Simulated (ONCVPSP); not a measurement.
# Sb: an input that ONCVPSP accepts and what odd changes do to it

A potential is built and tested first. Its input is then changed in one place at a time, on purpose and often against sense, to learn how the program reacts.

The numbers are computed with ONCVPSP 4.0.1 (LDA (Perdew-Wang 92), scalar-relativistic, spin-unpolarised reference atom).

11 further runs of the same task are left out: 10 that didn't finish, 1 set aside as unsound or not needed.

## (1) Settings

Typed settings, in words:

- element: antimony (Sb, Z = 51)
- type: optimised norm-conserving Vanderbilt (ONCV)
- frozen core: [Ar] 3d10
- valence charge: 23
- reference configuration: 4s2 4p6 4d10 5s1 5p4
- partial waves: 4s+5s: rc 1.40 bohr, ncon 3, nbas 6, qcut 9.3 1/bohr, 2 projectors; 4p+5p: rc 1.50 bohr, ncon 3, nbas 6, qcut 7.5 1/bohr, 2 projectors; 4d: rc 1.35 bohr, ncon 4, nbas 8, qcut 13.6 1/bohr, 2 projectors, debl 3.8 Ha
- local potential: polynomial inside 1.00 bohr (lpopt 5, dvloc0 2 Ha)
- core correction: Teter function, fcfact 6, rcfact 1.7

An earlier all-electron run gives the scale for the radii.

All-electron outer shells of the reference configuration (LDA (PZ), scalar-relativistic, ld1.x):

```
shell  level (eV)  outermost node (bohr)  outermost maximum (bohr)
   3p     -751.42                   0.13                      0.30
   3d     -517.59                      –                      0.24
   4s     -149.94                   0.39                      0.73
   4p     -103.04                   0.39                      0.76
   4d      -34.94                   0.38                      0.84
   5s      -13.89                   0.95                      1.88
   5p       -5.57                   1.04                      2.29
```

## (2) The input that generates

The input, Sb.dat:

```
# ATOM AND REFERENCE CONFIGURATION
# atsym  z   nc   nv     iexc    psfile
  Sb 51.00    6    5  -001012      upf
#
#   n    l    f
    1    0    2.00
    2    0    2.00
    2    1    6.00
    3    0    2.00
    3    1    6.00
    3    2   10.00
    4    0    2.00
    4    1    6.00
    4    2   10.00
    5    0    1.00
    5    1    4.00
#
# PSEUDOPOTENTIAL AND OPTIMIZATION
# lmax
    2
#
#   l,   rc,      ep,       ncon, nbas, qcut
    0    1.40    0.00    3    6    9.30
    1    1.50    0.00    3    6    7.50
    2    1.35    0.00    4    8   13.60
#
# LOCAL POTENTIAL
# lloc, lpopt,  rc(5),   dvloc0
    4    5    1.00    2.00
#
# VANDERBILT-KLEINMAN-BYLANDER PROJECTORs
# l, nproj, debl
    0    2    3.30
    1    2    3.00
    2    2    3.80
#
# MODEL CORE CHARGE
# icmod, fcfact, rcfact
    3    6.00    1.70
#
# LOG DERIVATIVE ANALYSIS
# epsh1, epsh2, depsh
   -7.00    5.00    0.04
#
# OUTPUT GRID
# rlmax, drl
    6.00    0.01
#
# TEST CONFIGURATIONS
# ncnf
    4
# nvcnf
#   n    l    f
    5
    4    0    2.00
    4    1    6.00
    4    2   10.00
    5    0    2.00
    5    1    3.00
#
    5
    4    0    2.00
    4    1    6.00
    4    2   10.00
    5    0    2.00
    5    1    2.00
#
    5
    4    0    2.00
    4    1    6.00
    4    2   10.00
    5    0    2.00
    5    1    1.00
#
    5
    4    0    2.00
    4    1    6.00
    4    2   10.00
    5    0    1.00
    5    1    3.00
#
```

Started as:

```bash
$ oncvpsp.x < Sb.dat > Sb.out
```

What the program wrote to Sb.out (without the consistency checks and plot data):

```text
ONCVPSP  (Optimized Norm-Conservinng Vanderbilt PSeudopotential)
scalar-relativistic version 4.0.1

#   n    l    f        energy (Ha)
    1    0    2.00    -1.1124857E+03
    2    0    2.00    -1.6936679E+02
    2    1    6.00    -1.5214391E+02
    3    0    2.00    -3.3228753E+01
    3    1    6.00    -2.7614084E+01
    3    2   10.00    -1.9020669E+01
    4    0    2.00    -5.5103826E+00
    4    1    6.00    -3.7868919E+00
    4    2   10.00    -1.2841209E+00
    5    0    1.00    -5.1042217E-01
    5    1    4.00    -2.0433649E-01

Reference configufation results
  iterations    24
  all-electron total energy (Ha)   -6.47566583D+03

Begin loop to  construct optimized pseudo wave functions
and semi-local pseudopoentials for all angular momenta

Calculating optimized projector #   1

 for l=   0

    Fraction of norm inside rc  0.975915
    Optimizing pswf for qcut=   9.29 a_B^-1,  ecut=  43.12 Ha
    Residual kinetic energy error=  3.47D-06 Ha

    Energy error per electron        Cutoff
         Ha          eV             Ha
         0.01000     0.27211       22.35
         0.00100     0.02721       29.78
         0.00010     0.00272       35.27
         0.00001     0.00027       39.91

Calculating optimized projector #   2

 for l=   0

    Fraction of norm inside rc  0.121329
    Optimizing pswf for qcut=   9.29 a_B^-1,  ecut=  43.12 Ha
    Residual kinetic energy error=  2.25D-06 Ha

    Energy error per electron        Cutoff
         Ha          eV             Ha
         0.01000     0.27211       19.81
         0.00100     0.02721       29.18
         0.00010     0.00272       35.36
         0.00001     0.00027       40.00

Calculating optimized projector #   1

 for l=   1

    Fraction of norm inside rc  0.968404
    Optimizing pswf for qcut=   7.50 a_B^-1,  ecut=  28.10 Ha
    Residual kinetic energy error=  4.17D-05 Ha

    Energy error per electron        Cutoff
         Ha          eV             Ha
         0.01000     0.27211       19.27
         0.00100     0.02721       23.34
         0.00010     0.00272       26.80
         0.00001     0.00027       50.67

Calculating optimized projector #   2

 for l=   1

    Fraction of norm inside rc  0.067848
    Optimizing pswf for qcut=   7.50 a_B^-1,  ecut=  28.10 Ha
    Residual kinetic energy error=  1.15D-05 Ha

    Energy error per electron        Cutoff
         Ha          eV             Ha
         0.01000     0.27211       15.80
         0.00100     0.02721       20.98
         0.00010     0.00272       24.96
         0.00001     0.00027       28.66

   Wellstate for l =  2  n =  6
     eigenvalue =   2.5159
     asymptotic potential =   3.0159
     half-point radius =  3.0390

Calculating optimized projector #   1

 for l=   2

    Fraction of norm inside rc  0.808002
    Optimizing pswf for qcut=  13.61 a_B^-1,  ecut=  92.56 Ha
    Residual kinetic energy error=  1.23D-08 Ha

    Energy error per electron        Cutoff
         Ha          eV             Ha
         0.01000     0.27211       40.40
         0.00100     0.02721       51.75
         0.00010     0.00272       61.81
         0.00001     0.00027       70.45

Calculating optimized projector #   2

 for l=   2

    Fraction of norm inside rc  0.071611
    Optimizing pswf for qcut=  13.61 a_B^-1,  ecut=  92.56 Ha
    Residual kinetic energy error=  3.51D-09 Ha

    Energy error per electron        Cutoff
         Ha          eV             Ha
         0.01000     0.27211       35.69
         0.00100     0.02721       47.85
         0.00010     0.00272       58.85
         0.00001     0.00027       68.12

Construct Vanderbilt / Kleinmman-Bylander projectors

B matrix Hermiticity error, ll=   0
   1   2    1.0629E-03

  Orthonormal projector coefficients  1.4755E+01  2.2754E+00

B matrix Hermiticity error, ll=   1
   1   2    5.2051E-04

  Orthonormal projector coefficients  8.2115E+00  1.2095E+00

B matrix Hermiticity error, ll=   2
   1   2   -5.8308E-04

  Orthonormal projector coefficients  7.9243E-01 -6.7945E-01

Model core correction analysis
  based on d2Exc/dn_idn_j

d2excae - all-electron derivatives

   -3.312438D-02   -3.072265D-02   -2.423968D-02   -3.139063D-03
   -1.707036D-03
   -3.072271D-02   -2.933664D-02   -2.430704D-02   -3.783013D-03
   -1.936613D-03
   -2.423980D-02   -2.430710D-02   -2.285261D-02   -7.022907D-03
   -3.641311D-03
   -3.139062D-03   -3.782961D-03   -7.022606D-03   -2.287075D-02
   -1.876960D-02
   -1.707052D-03   -1.936612D-03   -3.641215D-03   -1.876956D-02
   -1.986834D-02

d2excps - pseudofunction derivatives with no core correction

   -4.492159D-02   -3.652370D-02   -2.698104D-02   -4.723692D-03
   -2.333274D-03
   -3.652426D-02   -3.402986D-02   -2.762122D-02   -4.466915D-03
   -2.329129D-03
   -2.698134D-02   -2.762133D-02   -2.540075D-02   -7.266053D-03
   -3.855989D-03
   -4.723988D-03   -4.466885D-03   -7.265754D-03   -2.306461D-02
   -1.883535D-02
   -2.333360D-03   -2.329141D-03   -3.855896D-03   -1.883531D-02
   -1.990134D-02

rms 2nd derivative error    3.342523E-03

rmatch, rhocmatch    0.5213   49.0746

Teter function model core charge with specified parameters

d2excps - pseudofunction derivatives with core correction

   -2.469268D-02   -2.329567D-02   -1.908790D-02   -2.683205D-03
   -1.397156D-03
   -2.329565D-02   -2.369331D-02   -2.083331D-02   -3.305381D-03
   -1.668754D-03
   -1.908787D-02   -2.083330D-02   -2.063717D-02   -6.655183D-03
   -3.462966D-03
   -2.683180D-03   -3.305315D-03   -6.654877D-03   -2.282980D-02
   -1.873926D-02
   -1.397155D-03   -1.668744D-03   -3.462866D-03   -1.873922D-02
   -1.985158D-02

rms 2nd derivative error    3.446348E-03

Pseudoatom total energy -242.148881

Diagnostic tests using Vanderbilt-Kleinman-Bylander pseudopotentials
  1 or more projectors used as specified by nproj input data

   l    rcore       rmatch      e in        delta e   norm test  slope test

   0   1.4073158   1.4500449  -5.5103826   0.0000082   1.0002997   1.0002692
   0   1.4073158   1.4500449  -0.5104222   0.0000158   1.0000685   1.0000285

   1   1.5030359   1.5486713  -3.7868919  -0.0000049   1.0002115   1.0001999
   1   1.5030359   1.5486713  -0.2043365   0.0000137   1.0000780   1.0000353

   2   1.3576995   1.3989222  -1.2841209   0.0000138   1.0001741   1.0002135
   2   1.3576995   1.3989222   2.5158791   0.0000884   1.0004128   1.0004128

 Testing for bound ghosts
   n   l    E NL Schr. Eq   E Basis Diag.   E Cutoff

   1   0       -5.510374       -5.510365     65.39
   2   0       -0.510406       -0.479741     65.39

   2   1       -3.786897       -3.786869     69.56
   3   1       -0.204323       -0.139176     69.56

   3   2       -1.284107       -1.283878    187.30

 Testing for highly-localized positive-energy ghosts
       l    <radius>/rc     E Basis Diag.   E Cutoff

Test configuration 0

   n   l     f        eae           eps        diff
   1   0  2.0000-1112.48569889
   2   0  2.0000 -169.36679384
   2   1  6.0000 -152.14391454
   3   0  2.0000  -33.22875271
   3   1  6.0000  -27.61408434
   3   2 10.0000  -19.02066926
   4   0  2.0000   -5.51038265   -5.51037448    8.17D-06
   4   1  6.0000   -3.78689193   -3.78689683   -4.90D-06
   4   2 10.0000   -1.28412086   -1.28410709    1.38D-05
   5   0  1.0000   -0.51042217   -0.51040640    1.58D-05
   5   1  4.0000   -0.20433649   -0.20432275    1.37D-05

    Total energies and differences
      AE_ref= -6.47566583D+03  AE_tst= -6.47566583D+03  dif=  0.00D+00
      PS_ref= -2.42148881D+02  PS_tst= -2.42148881D+02  dif=  1.39D-12
      PSP excitation error= -1.39D-12

Test configuration 1

   n   l     f        eae           eps        diff
   1   0  2.0000-1112.43179890
   2   0  2.0000 -169.31370645
   2   1  6.0000 -152.09100137
   3   0  2.0000  -33.17495119
   3   1  6.0000  -27.56032824
   3   2 10.0000  -18.96699558
   4   0  2.0000   -5.45710855   -5.45620369    9.05D-04
   4   1  6.0000   -3.73395521   -3.73376015    1.95D-04
   4   2 10.0000   -1.23324501   -1.23334745   -1.02D-04
   5   0  2.0000   -0.48087633   -0.48078581    9.05D-05
   5   1  3.0000   -0.18347678   -0.18346419    1.26D-05

    Total energies and differences
      AE_ref= -6.47566583D+03  AE_tst= -6.47596762D+03  dif= -3.02D-01
      PS_ref= -2.42148881D+02  PS_tst= -2.42450643D+02  dif= -3.02D-01
      PSP excitation error= -2.19D-05

Test configuration 2

   n   l     f        eae           eps        diff
   1   0  2.0000-1112.75006273
   2   0  2.0000 -169.63032080
   2   1  6.0000 -152.40782430
   3   0  2.0000  -33.49107199
   3   1  6.0000  -27.87646736
   3   2 10.0000  -19.28309471
   4   0  2.0000   -5.77227502   -5.77146521    8.10D-04
   4   1  6.0000   -4.04897430   -4.04880120    1.73D-04
   4   2 10.0000   -1.54711822   -1.54720841   -9.02D-05
   5   0  2.0000   -0.77002184   -0.76991565    1.06D-04
   5   1  2.0000   -0.44936726   -0.44933966    2.76D-05

    Total energies and differences
      AE_ref= -6.47566583D+03  AE_tst= -6.47565470D+03  dif=  1.11D-02
      PS_ref= -2.42148881D+02  PS_tst= -2.42137673D+02  dif=  1.12D-02
      PSP excitation error= -8.13D-05

Test configuration 3

   n   l     f        eae           eps        diff
   1   0  2.0000-1113.12290491
   2   0  2.0000 -169.99993192
   2   1  6.0000 -152.77782664
   3   0  2.0000  -33.85961263
   3   1  6.0000  -28.24504062
   3   2 10.0000  -19.65160944
   4   0  2.0000   -6.13853190   -6.13803117    5.01D-04
   4   1  6.0000   -4.41485119   -4.41476267    8.85D-05
   4   2 10.0000   -1.91065275   -1.91072626   -7.35D-05
   5   0  2.0000   -1.09574510   -1.09563949    1.06D-04
   5   1  1.0000   -0.74994719   -0.74990832    3.89D-05

    Total energies and differences
      AE_ref= -6.47566583D+03  AE_tst= -6.47505763D+03  dif=  6.08D-01
      PS_ref= -2.42148881D+02  PS_tst= -2.41540478D+02  dif=  6.08D-01
      PSP excitation error= -1.98D-04

Test configuration 4

   n   l     f        eae           eps        diff
   1   0  2.0000-1112.80459437
   2   0  2.0000 -169.68405682
   2   1  6.0000 -152.46136634
   3   0  2.0000  -33.54556599
   3   1  6.0000  -27.93091230
   3   2 10.0000  -19.33745689
   4   0  2.0000   -5.82617708   -5.82633597   -1.59D-04
   4   1  6.0000   -4.10251012   -4.10256257   -5.24D-05
   4   2 10.0000   -1.59850626   -1.59848543    2.08D-05
   5   0  1.0000   -0.80056164   -0.80055220    9.43D-06
   5   1  3.0000   -0.47290547   -0.47288765    1.78D-05

    Total energies and differences
      AE_ref= -6.47566583D+03  AE_tst= -6.47533054D+03  dif=  3.35D-01
      PS_ref= -2.42148881D+02  PS_tst= -2.41813531D+02  dif=  3.35D-01
      PSP excitation error= -6.10D-05
```

It took 3.3 s on 1 thread, shared host.

All-electron and pseudo partial waves u(r) = r·R(r), from the program's wave files:

| r (bohr) | 4d AE | 4d PS |
| --- | --- | --- |
| 0.075 | -0.2039 | 0.0046 |
| 0.150 | -0.5177 | 0.0348 |
| 0.225 | -0.5487 | 0.1081 |
| 0.300 | -0.3308 | 0.2284 |
| 0.375 | -0.0033 | 0.3861 |
| 0.450 | 0.3293 | 0.5614 |
| 0.525 | 0.6111 | 0.7315 |
| 0.600 | 0.8224 | 0.8763 |
| 0.675 | 0.9625 | 0.9829 |
| 0.750 | 1.0411 | 1.0472 |
| 0.825 | 1.0711 | 1.0722 |
| 0.900 | 1.0648 | 1.0644 |
| 0.975 | 1.0332 | 1.0325 |
| 1.050 | 0.9848 | 0.9842 |
| 1.125 | 0.9261 | 0.9257 |
| 1.200 | 0.8620 | 0.8617 |
| 1.275 | 0.7958 | 0.7956 |
| 1.350 | 0.7300 | 0.7298 |
| 1.425 | 0.6661 | 0.6660 |
| 1.500 | 0.6053 | 0.6052 |
| 1.575 | 0.5481 | 0.5480 |
| 1.650 | 0.4950 | 0.4949 |
| 1.725 | 0.4458 | 0.4458 |
| 1.800 | 0.4008 | 0.4008 |
| 1.875 | 0.3597 | 0.3597 |
| 1.950 | 0.3224 | 0.3224 |

Densities times 4π (e/bohr³); a dash where the program caps the true core:

| r (bohr) | pseudo valence | true core | model core |
| --- | --- | --- | --- |
| 0.075 | 11.59 | – | 287.8 |
| 0.225 | 20.99 | – | 239.9 |
| 0.375 | 37.24 | 292.6 | 165.5 |
| 0.525 | 48.32 | 46.86 | 93.14 |
| 0.675 | 45.43 | 5.746 | 41.63 |
| 0.825 | 33.06 | 0.6663 | 14.08 |
| 0.975 | 20.15 | 0.07733 | 3.277 |
| 1.125 | 11.13 | 0.009156 | 0.4136 |
| 1.275 | 6.026 | 0.001114 | 0.008705 |
| 1.425 | 3.411 | 0.0001387 | 0.005166 |
| 1.575 | 2.095 | 1.787e-05 | 0.003642 |
| 1.725 | 1.4 | 2.292e-06 | 0.0001387 |
| 1.875 | 1.007 | 3.036e-07 | 0.0002128 |

(Continued in part 2 of 2.)
